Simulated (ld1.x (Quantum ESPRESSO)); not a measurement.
# Hydrogen: generating and testing an RRKJ potential

Do these settings give a usable potential? It is generated, then checked for transferability, scattering, ghosts and hardness.

Method: ld1.x (Quantum ESPRESSO) 7.5, LDA (PW92), scalar-relativistic.

### Step 1. The atom and the settings

Typed settings, in words:

```
element                 : hydrogen (H, Z = 1)
type                    : norm-conserving RRKJ (Kleinman–Bylander form)
frozen core             : none
valence charge          : 1
reference configuration : 1s1
partial waves           : 1s (bound): rc 0.75 bohr; 2p channel at 0.3 Ry: rc 0.60 bohr
local potential         : the p channel
core correction         : not asked for
```

### Step 2. Generating the potential

Contents of H.in:

```
 &input
   title='H', zed=1., rel=1, dft='PW', iswitch=3,
   config='1s1 2p-2',
   nld=2, rlderiv=0.85, eminld=-2.0, emaxld=5.0, deld=0.02
 /
 &inputp
   pseudotype=2, tm=.false., rho0=0.005, lloc=1,
   nlcc=.false.,
   file_pseudopw='H.UPF', file_wfcaegen='ae.wfc', file_wfcncgen='nc.wfc', file_beta='beta', file_chi='chi'
 /
2
1S  1  0   1.00   0.00  0.75  0.75  0.0
2P  2  1  -2.00   0.30  0.60  0.60  0.0
 &test
   configts(1)='1s1'
 /
```

The run is started by

```sh
$ ld1.x < H.in > H.out
```

What the program wrote to H.out (without the banner and most projector matrices):

```text
     Program LD1 v.7.5
     --------------------------- All-electron run ----------------------------

     H
     scalar relativistic calculation

     atomic number is  1.00
     dft =PW   lsd =0 sic =0 latt =0  beta=0.20 tr2=1.0E-14
     Exchange-correlation= PW
                           (   1   4   0   0   0   0   0)
     mesh = 929 r(mesh) =  99.48432 a.u. xmin = -7.00 dx = 0.01250
     1 Ry =  13.60569312 eV, c = 137.03599908

     n l     nl                  e(Ry)          e(Ha)          e(eV)
     1 0     1S 1( 1.00)        -0.4669        -0.2335        -6.3527

     final scf error:  6.3E-15 reached in  16 iterations

     Etot =      -0.891341 Ry,      -0.445671 Ha,     -12.127317 eV

     Ekin =       0.849752 Ry,       0.424876 Ha,      11.561466 eV
     Encl =      -1.841675 Ry,      -0.920838 Ha,     -25.057271 eV
     Eh   =       0.565543 Ry,       0.282772 Ha,       7.694609 eV
     Exc  =      -0.464961 Ry,      -0.232481 Ha,      -6.326121 eV

     normalization and overlap integrals

     s(1S/1S) =  1.000000  <r> =   1.6734  <r2> =    3.8170  r(max) =   1.0513

     ------------------------ End of All-electron run ------------------------

     --------------------- Generating NC pseudopotential ---------------------

      Generating local pot.: lloc=1, matching radius rcloc =   0.6000

      Wfc   1S  rcut= 0.741  Estimated cut-off energy=       78.86 Ry
      Using 4 Bessel functions for this wfc, rho(0) = 0.005
      This function has    0 nodes for 0 < r <    0.741

     ------------------- End of pseudopotential generation -------------------

     [... the all-electron block is printed once more ...]


     Computing logarithmic derivative in   0.84474
     Computing logarithmic derivative in   0.84474
     Computing the partial wave expansion
     R is outside the sphere for l=    0 j= 0.00
       no projector for channel:   1

     ---------------------- Testing the pseudopotential ----------------------

     H
     scalar relativistic calculation

     atomic number is  1.00   valence charge is  1.00
     dft =PW   lsd =0 sic =0 latt =0  beta=0.20 tr2=1.0E-14
     mesh = 929 r(mesh) =  99.48432 xmin = -7.00 dx = 0.01250

     n l     nl             e AE (Ry)        e PS (Ry)    De AE-PS (Ry)
     1 0     1S   1( 1.00)       -0.46692       -0.46692        0.00001

     eps = 1.8E-15  iter =  3

     Etot =      -0.891341 Ry,      -0.445671 Ha,     -12.127317 eV
     Etotps =    -0.890496 Ry,      -0.445248 Ha,     -12.115818 eV

     Ekin =       1.031850 Ry,       0.515925 Ha,      14.039040 eV
     Encl =      -1.761514 Ry,      -0.880757 Ha,     -23.966616 eV
     Ehrt =       0.564637 Ry,       0.282318 Ha,       7.682273 eV
     Ecxc =      -0.464787 Ry,      -0.232393 Ha,      -6.323745 eV
     Epseu=      -0.260683 Ry,      -0.130341 Ha,      -3.546770 eV

     ---------------------- End of pseudopotential test ----------------------
```

It took 0.29 s on 1 thread of Neoverse-V1, shared host. This counts the later configuration tests of the new file too.

Partial waves on a coarse radial grid (AE all-electron, PS pseudo):

| r (bohr) | 1s AE | 1s PS |
| --- | --- | --- |
| 0.038 | 0.0678 | 0.0109 |
| 0.075 | 0.1289 | 0.0291 |
| 0.113 | 0.1869 | 0.0614 |
| 0.150 | 0.2391 | 0.1087 |
| 0.188 | 0.2884 | 0.1725 |
| 0.225 | 0.3327 | 0.2451 |
| 0.263 | 0.3744 | 0.3236 |
| 0.300 | 0.4115 | 0.3970 |
| 0.338 | 0.4465 | 0.4628 |
| 0.375 | 0.4774 | 0.5138 |
| 0.413 | 0.5064 | 0.5516 |
| 0.450 | 0.5319 | 0.5759 |
| 0.488 | 0.5555 | 0.5915 |
| 0.525 | 0.5763 | 0.6014 |
| 0.563 | 0.5953 | 0.6099 |
| 0.600 | 0.6118 | 0.6187 |
| 0.638 | 0.6269 | 0.6292 |
| 0.675 | 0.6397 | 0.6402 |
| 0.713 | 0.6512 | 0.6512 |
| 0.750 | 0.6609 | 0.6609 |
| 0.788 | 0.6693 | 0.6693 |
| 0.825 | 0.6762 | 0.6762 |
| 0.863 | 0.6819 | 0.6819 |
| 0.900 | 0.6864 | 0.6864 |
| 0.938 | 0.6899 | 0.6899 |
| 0.975 | 0.6922 | 0.6922 |

### Step 3. Testing the new file in other configurations

Contents of H.test.in:

```
 &input
   title='H', zed=1., rel=1, dft='PW', iswitch=2,
   config='1s1 2p-2'
 /
 &test
   file_pseudo='H.UPF', nconf=4,
   configts(1)='1s1',
   configts(2)='1s0.5',
   configts(3)='1s1', lsdts(3)=1,
   configts(4)='1s0.5', lsdts(4)=1
 /
```

The run is started by

```sh
$ ld1.x < H.test.in > H.test.out
```

H.test.out, the pseudopotential blocks:

```text
     ---------------------- Testing the pseudopotential ----------------------

     H
     scalar relativistic calculation

     atomic number is  1.00   valence charge is  1.00
     dft =PW   lsd =0 sic =0 latt =0  beta=0.20 tr2=1.0E-14
     mesh = 929 r(mesh) =  99.48432 xmin = -7.00 dx = 0.01250

     n l     nl             e AE (Ry)        e PS (Ry)    De AE-PS (Ry)
     1 0     1S   1( 1.00)       -0.46692       -0.46692        0.00000

     eps = 8.1E-15  iter = 16

     Etot =      -0.891341 Ry,      -0.445671 Ha,     -12.127317 eV
     Etotps =    -0.890496 Ry,      -0.445248 Ha,     -12.115816 eV

     Ekin =       1.031850 Ry,       0.515925 Ha,      14.039041 eV
     Encl =      -1.761514 Ry,      -0.880757 Ha,     -23.966615 eV
     Ehrt =       0.564637 Ry,       0.282318 Ha,       7.682273 eV
     Ecxc =      -0.464787 Ry,      -0.232393 Ha,      -6.323745 eV
     Epseu=      -0.260683 Ry,      -0.130341 Ha,      -3.546770 eV

     ---------------------- End of pseudopotential test ----------------------

     ---------------------- Testing the pseudopotential ----------------------

     H
     [...]
     n l     nl             e AE (Ry)        e PS (Ry)    De AE-PS (Ry)
     1 0     1S   1( 0.50)       -0.90621       -0.90556       -0.00065

     eps = 2.1E-18  iter = 10

     Etot =      -0.550179 Ry,      -0.275089 Ha,      -7.485562 eV
     Etotps =    -0.549450 Ry,      -0.274725 Ha,      -7.475652 eV
     dEtot_ae =       0.341163 Ry
     dEtot_ps =       0.341046 Ry,   Delta E=       0.000117 Ry

     [...]
     ---------------------- End of pseudopotential test ----------------------

     ---------------------- Testing the pseudopotential ----------------------

     H
     [...]
     n l     nl             e AE (Ry)        e PS (Ry)    De AE-PS (Ry)
     1 0     1S   1( 1.00)       -0.53804       -0.53814        0.00011
     1 0     1S   2( 0.00)       -0.19145       -0.19159        0.00014

     eps = 3.3E-16  iter = 10

     Etot =      -0.957431 Ry,      -0.478715 Ha,     -13.026507 eV
     Etotps =    -0.956542 Ry,      -0.478271 Ha,     -13.014420 eV
     dEtot_ae =      -0.066089 Ry
     dEtot_ps =      -0.066046 Ry,   Delta E=      -0.000043 Ry

     [...]
     ---------------------- End of pseudopotential test ----------------------

     ---------------------- Testing the pseudopotential ----------------------

     H
     [...]
     n l     nl             e AE (Ry)        e PS (Ry)    De AE-PS (Ry)
     1 0     1S   1( 0.50)       -0.98095       -0.98025       -0.00070
     1 0     1S   2( 0.00)       -0.66301       -0.66290       -0.00011

     eps = 5.8E-15  iter =  8

     Etot =      -0.578726 Ry,      -0.289363 Ha,      -7.873968 eV
     Etotps =    -0.577933 Ry,      -0.288967 Ha,      -7.863185 eV
     dEtot_ae =       0.312615 Ry
     dEtot_ps =       0.312563 Ry,   Delta E=       0.000053 Ry

     [...]
     ---------------------- End of pseudopotential test ----------------------
```

Excitation and ionisation energies from 1s1, with the error of the potential. Spin-polarised rows fill open shells by Hund's rule and count from the unpolarised reference.

```tsv
valence configuration	charge	ΔE all-electron (eV)	error AE − PS (meV)
1s0.5	+0.5	4.642	+1.6
1s1 (spin-polarised)	0	-0.899	-0.6
1s0.5 (spin-polarised)	+0.5	4.253	+0.7
```

### Step 4. Logarithmic derivatives

Taken from the files of the generation run. The phase is arctan(r·u′/u) with u = r·R, unwrapped, with energies in Ry. A pole is an energy at which the radial function vanishes at the test radius. The pseudo phase is shifted by a multiple of π to meet the all-electron one at the reference energy. Levels narrower than the energy grid can be missing from the poles. The last column is the largest difference on the grid between −1 and +1 Ry.

| channel | radius (bohr) | reference (Ry) | poles AE | poles PS | window around the reference with phases within 0.05 rad (Ry) | largest difference near zero (rad) |
| --- | --- | --- | --- | --- | --- | --- |
| s | 0.84 | -0.47 | none | none | the whole range | 0.001 |
| p | 0.84 | 0.30 | none | none | the whole range | 0.000 |

Phases (rad) along the scan:

| E (Ry) | s AE | s PS | p AE | p PS |
| --- | --- | --- | --- | --- |
| -2.00 | 0.615 | 0.616 | 1.099 | 1.099 |
| -1.52 | 0.509 | 0.510 | 1.084 | 1.084 |
| -1.04 | 0.380 | 0.380 | 1.067 | 1.067 |
| -0.56 | 0.225 | 0.225 | 1.049 | 1.049 |
| -0.08 | 0.043 | 0.043 | 1.030 | 1.030 |
| 0.40 | -0.157 | -0.157 | 1.008 | 1.008 |
| 0.88 | -0.363 | -0.362 | 0.985 | 0.985 |
| 1.36 | -0.558 | -0.556 | 0.959 | 0.959 |
| 1.84 | -0.731 | -0.728 | 0.930 | 0.930 |
| 2.32 | -0.878 | -0.874 | 0.898 | 0.898 |
| 2.80 | -0.999 | -0.995 | 0.862 | 0.862 |
| 3.28 | -1.099 | -1.094 | 0.821 | 0.821 |
| 3.76 | -1.181 | -1.176 | 0.775 | 0.775 |
| 4.24 | -1.250 | -1.244 | 0.724 | 0.724 |
| 4.72 | -1.308 | -1.300 | 0.665 | 0.665 |

### Step 5. Plane-wave convergence, by spherical Bessel functions

This step uses the generator's waves and projectors in a separate script. Basis: spherical Bessel functions vanishing at 20 bohr, q² up to the cutoff; potential fixed at the reference.

All-electron valence levels (Ry): 1s -0.4669. The lowest levels of each channel (Ry) by cutoff; the last column sums, over occupied levels, occupation times the distance from the level at 400 Ry. A positive value at high cutoff is not a bound level.

| cutoff (Ry) | s #1 | p #1 | d #1 | f #1 | Σ f·Δε (mRy) |
| --- | --- | --- | --- | --- | --- |
| 8 | -0.3990 | 0.0305 | 0.0775 | 0.1194 | 67.8 |
| 25 | -0.4333 | 0.0305 | 0.0775 | 0.1194 | 33.5 |
| 50 | -0.4379 | 0.0305 | 0.0775 | 0.1194 | 29.0 |
| 100 | -0.4384 | 0.0305 | 0.0775 | 0.1194 | 28.4 |
| 180 | -0.4481 | 0.0305 | 0.0775 | 0.1194 | 18.8 |
| 230 | -0.4594 | 0.0305 | 0.0775 | 0.1194 | 7.4 |
| 300 | -0.4665 | 0.0305 | 0.0775 | 0.1194 | 0.4 |
| 400 | -0.4668 | 0.0305 | 0.0775 | 0.1194 | 0.0 |

The sum stays within 10 mRy from 230 Ry and within 1 mRy from 300 Ry. The sum leaves out empty levels, which can need more. Ghost test: no level below the all-electron spectrum of its channel (s, p, d, f tested).

### Step 6. What came out

| quantity | value |
| --- | --- |
| cutoffs for 10 and 1 mRy, occupied levels | 230 Ry and 300 Ry |
| bound ghosts | none found |
| largest test error (AE − PS), unpolarised tests | +1.6 meV, for 1s0.5 |
| largest phase difference near zero energy, channels read | 0.001 rad |

What this shows: The worst unpolarised test, 1s0.5, is off by 1.6 meV on 4.6 eV; by total energies transferability rates as very good. It counts as very hard, with 230 Ry needed at the looser tolerance. It is free of bound ghosts as far as tested. Near zero energy the phases of the channels with partial waves agree within 0.001 rad.
